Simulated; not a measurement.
**Sr2TiCl2O2 (element-swapped structure): how the settings move a single-point run**

How sensitive is a single-point run of Sr2TiCl2O2 (element-swapped structure) to its settings? A reference run comes first, then one run with altered input.

Program: an electronic-structure code. Level of theory: reference: DFT r2SCAN+U, plane waves, PAW, scalar-relativistic, collinear spin. These are calculated values, not measurements.

2 further runs of the same task are left out: 2 that didn't finish.

**1. The starting structure**

Symmetry: I4/mmm, No. 139, tetragonal system. Conventional cell: a = 4.008 Å, b = 4.008 Å, c = 15.746 Å, α = 90.00°, β = 90.00°, γ = 90.00°. Around Sr (site symmetry 4mm) lie 4 O at 2.63 Å and 5 Cl at 3.07 to 3.29 Å. Ti (site symmetry 4/mmm) is surrounded by 4 O at 2.00 Å and 2 Cl at 2.88 Å. O (site symmetry mmm) has 2 Ti at 2.00 Å and 4 Sr at 2.63 Å as nearest neighbours. Cl (site symmetry 4mm) is surrounded by 1 Ti at 2.88 Å and 5 Sr at 3.07 to 3.29 Å.

As a file:

```xyz
7
Lattice="0.0000 4.0076 0.0000 4.0076 0.0000 0.0000 2.0038 2.0038 -7.8731" Properties=species:S:1:pos:R:3 pbc="T T T"
Sr    2.0038    2.0038   -1.6974
Sr    4.0076    4.0076   -6.1756
Ti    0.0000    0.0000    0.0000
O     0.0000    2.0038    0.0000
O     2.0038    0.0000    0.0000
Cl    2.0038    2.0038   -4.9884
Cl    4.0076    4.0076   -2.8847
```

**2. The reference run**

The input, input.yaml:

```yaml
crystal:
  lattice:
    - [0.0, 4.00760483, 0.0]
    - [4.00760483, 0.0, 0.0]
    - [2.00380292, 2.00380292, -7.87305451]
  atoms:
    - { symbol: Sr, position: [0.3922, 0.3922, 0.2156] }
    - { symbol: Sr, position: [0.6078, 0.6078, 0.7844] }
    - { symbol: Ti, position: [0.0, 0.0, 0.0], spin: 1.2 }
    - { symbol: O, position: [0.5, 0.0, 0.0] }
    - { symbol: O, position: [0.0, 0.5, 0.0] }
    - { symbol: Cl, position: [0.1832, 0.1832, 0.6336] }
    - { symbol: Cl, position: [0.8168, 0.8168, 0.3664] }
kpoints:
  mp_grid: { grid: [5, 5, 5], shift: [0, 0, 0] }
magnetization:
  spin_polarized: true
scf:
  occupations: { method: fermi_dirac, width: 0.0748 }
hamiltonian:
  pseudopotentials: { kind: paw }
  xc: r2scan
  hubbard:
    projectors: all-electron-ortho-atomic
    sites: [{ species: Ti, l: d, u: 6.39, j: 0.76 }]
basis:
  ecutwfc: 500
output:
  forces: true
  stress: true
  eigenvalues: true
  write_density: true
  write_potential: true
  elf: true
  volumetric_format: npy
```

The run is started by

```console
$ dft run input.yaml --threads 1 --pin off --max-ram 2560MiB --backend cpu --events-out ev --progress --plain --runs-dir out
```

Log, cut to the lines that bear on the results:

```text
Warning: crystal.lattice misses the space group found at crystal.symmetry.tolerance 1.0e-5 in a digit that the deck types, which is why this is a warning: making the lattice exact moves one of its numbers by a whole unit of that number's last typed decimal, or more. The operation that it [...]
Warning: RAYON_NUM_THREADS=1 ignored (pool sized by the plan → 1); use --threads N
Sr: projections on atomic orbitals take those of the free atom [Ar 3d10] 4s2 4p6 5s2, of charge +0.00 (hamiltonian.pseudopotentials.projection_atoms); the dataset's partial waves leave at most 2.8e-6 of an orbital's norm unspanned inside its sphere
Ti: projections on atomic orbitals take those of the free atom [Ne] 3s2 3p6 3d2 4s2, of charge +0.00 (hamiltonian.pseudopotentials.projection_atoms); the dataset's partial waves leave at most 4.1e-7 of an orbital's norm unspanned inside its sphere
O: projections on atomic orbitals take those of the free atom [He] 2s2 2p4, of charge +0.00 (hamiltonian.pseudopotentials.projection_atoms); the dataset's partial waves leave at most 1.9e-8 of an orbital's norm unspanned inside its sphere
Cl: projections on atomic orbitals take those of the free atom [Ne] 3s2 3p5, of charge +0.00 (hamiltonian.pseudopotentials.projection_atoms); the dataset's partial waves leave at most 2.1e-7 of an orbital's norm unspanned inside its sphere
[...]
Pseudopotentials: kind: paw
Pseudopotential: Sr, paw, valence charge 10, recommended cutoff 500 eV (meta_gga), Sr.paw
Pseudopotential: Ti, paw, valence charge 12, recommended cutoff 500 eV (meta_gga), Ti.paw
[...]
an SCF along what the orbitals of the run's state read of its open shells (or to have them read: on a GPU, or by another smearing), with 12 of the crystal's symmetry operations given up (39 k-points in place of 18), reached no lower state that the run goes on to. This is no proof of a minimum
this state was not tested for a lower state beside it, because the mixer in use, unlike msr1, does not test its closes by its own steps (another_mixer; see scf.mixing.algorithm and scf.lower_state_search)
SCF converged after 20 iterations
Magnetization: 2.0000 μB (30.0000 up, 28.0000 down)
Absolute magnetization: 2.0537 μB (∫|ρ↑−ρ↓|, with the PAW one-centre terms)
Spin contamination: 0.0051 ħ² per cell (⟨S²⟩ above its minimum at these occupations)
[...]
Free energy (F): -12930.241640 eV
[...]
E sigma→0 (E₀):  -12930.241637 eV
Entropy (-TS):   -0.000008 eV (-0.001 meV/atom)
Fermi energy:    11.172737 eV
[...]
--- DFT+U+J on-site energies (Liechtenstein; fll double counting; per corrected site; eV) ---
  site 2 (l=d): U=6.3900  J=0.7600  Tr N=2.7096  E_int=15.545594  E_dc=13.767639  E_U=1.777955
--- Forces (eV/Å), atoms counted from 1 ---
  atom   1  Sr    -0.00000001    -0.00000001     0.25067006
  atom   2  Sr     0.00000001     0.00000001    -0.25067006
  atom   3  Ti    -0.00000000     0.00000000     0.00000000
  atom   4  O     -0.00000000     0.00000000     0.00000000
  atom   5  O     -0.00000000     0.00000000     0.00000000
  atom   6  Cl     0.00000001     0.00000001    -0.26794983
  atom   7  Cl    -0.00000001    -0.00000001     0.26794983
[...]
--- Stress (GPa, compression-positive) ---
       12.974941      -0.000000       0.000001
       -0.000000      12.974941       0.000001
        0.000001       0.000001      -2.654459
  P = ⅓ Tr σ = 7.7651 GPa (77.651 kbar)
--- Band table (eV; the first three rows and the last of 36) ---
[...]
Occupation matrices written to <dir>
```

It took 3 min on 1 thread of Intel Xeon Platinum 8259CL at 2.50GHz (Skylake/Cascade Lake), shared host; peak memory 1.5 GiB.

**3. Changing settings: ecutwfc 500 eV, xc_grid 1**

input.yaml, as its differences from that of step 2:

```diff
@@ -26,3 +26,4 @@
 basis:
-  ecutwfc: 500
+  ecutwfc: "500 eV"
+  xc_grid: 1
 output:
@@ -31,5 +32 @@
   eigenvalues: true
-  write_density: true
-  write_potential: true
-  elf: true
-  volumetric_format: npy
```

The run is started by

```console
$ dft run input.yaml --threads 1 --pin off --max-ram 2560MiB --backend cpu --events-out ev --progress --plain --runs-dir out
```

Log, cut to the lines that bear on the results:

```text
Warning: crystal.lattice misses the space group found at crystal.symmetry.tolerance 1.0e-5 in a digit that the deck types, which is why this is a warning: making the lattice exact moves one of its numbers by a whole unit of that number's last typed decimal, or more. The operation that it [...]
Warning: RAYON_NUM_THREADS=1 ignored (pool sized by the plan → 1); use --threads N
Sr: projections on atomic orbitals take those of the free atom [Ar 3d10] 4s2 4p6 5s2, of charge +0.00 (hamiltonian.pseudopotentials.projection_atoms); the dataset's partial waves leave at most 2.8e-6 of an orbital's norm unspanned inside its sphere
Ti: projections on atomic orbitals take those of the free atom [Ne] 3s2 3p6 3d2 4s2, of charge +0.00 (hamiltonian.pseudopotentials.projection_atoms); the dataset's partial waves leave at most 4.1e-7 of an orbital's norm unspanned inside its sphere
[...]
Spin contamination: 0.0051 ħ² per cell (⟨S²⟩ above its minimum at these occupations)
[...]
Free energy (F): -12930.242026 eV
[...]
E sigma→0 (E₀):  -12930.242022 eV
Entropy (-TS):   -0.000008 eV (-0.001 meV/atom)
Fermi energy:    11.172579 eV
[...]
--- DFT+U+J on-site energies (Liechtenstein; fll double counting; per corrected site; eV) ---
  site 2 (l=d): U=6.3900  J=0.7600  Tr N=2.7095  E_int=15.542816  E_dc=13.765243  E_U=1.777573
--- Forces (eV/Å), atoms counted from 1 ---
  atom   1  Sr    -0.00000001    -0.00000001     0.25450887
  atom   2  Sr     0.00000001     0.00000001    -0.25450887
  atom   3  Ti     0.00000000     0.00000000     0.00000000
  atom   4  O      0.00000000    -0.00000000     0.00000000
  atom   5  O      0.00000000     0.00000000    -0.00000000
  atom   6  Cl     0.00000001     0.00000001    -0.26880974
  atom   7  Cl    -0.00000001    -0.00000001     0.26880974
[...]
--- Stress (GPa, compression-positive) ---
       12.997624      -0.000000       0.000001
       -0.000000      12.997624       0.000001
        0.000001       0.000001      -2.671812
  P = ⅓ Tr σ = 7.7745 GPa (77.745 kbar)
--- Band table (eV; the first three rows and the last of 36) ---
[...]
Occupation matrices written to <dir>
```

It took 2.9 min on 1 thread of Intel Xeon Platinum 8259CL at 2.50GHz (Skylake/Cascade Lake), shared host; peak memory 1.4 GiB.

Changing the numerical grids leaves the energy as it was (-0.1 meV/atom).

**4. All runs together**

| run | ending | energy change | pressure (GPa) | abs. moment (μB) | force (eV/Å) | cycles | time |
| --- | --- | --- | --- | --- | --- | --- | --- |
| reference | converged | 0 | 7.8 | 2.05 | 0.27 | 20 | 3 min |
| 1: ecutwfc 500 eV, xc_grid 1 | converged | -0.1 meV/atom | 7.8 | 2.05 | 0.27 | 20 | 2.9 min |

Times don't compare one to one where runs were asked for different outputs or read a saved state (see the inputs); cycles may leave out searches for a lower state.

Residual by cycle in the longest SCF loop of each run; runs are numbered as in the table. The quantity is the density residual dr2, in eV.

```csv
cycle,reference,run 1
1,18.1,18.1
3,2.91,2.91
4,1.53,1.53
6,0.151,0.15
8,0.00388,0.00411
10,5.7e-4,6.0e-4
11,2.5e-4,3.0e-4
13,2.6e-5,3.1e-5
15,2.3e-5,2.3e-5
17,1.5e-6,1.6e-6
18,4.3e-7,4.8e-7
20,4.3e-8,5.5e-8
```

**Reading.** Changing the numerical grids hardly moves the energy: -0.1 meV/atom.

The reference is no final answer either: its magnetic state comes from one start and may not be the lowest; the structure is made up and not relaxed.
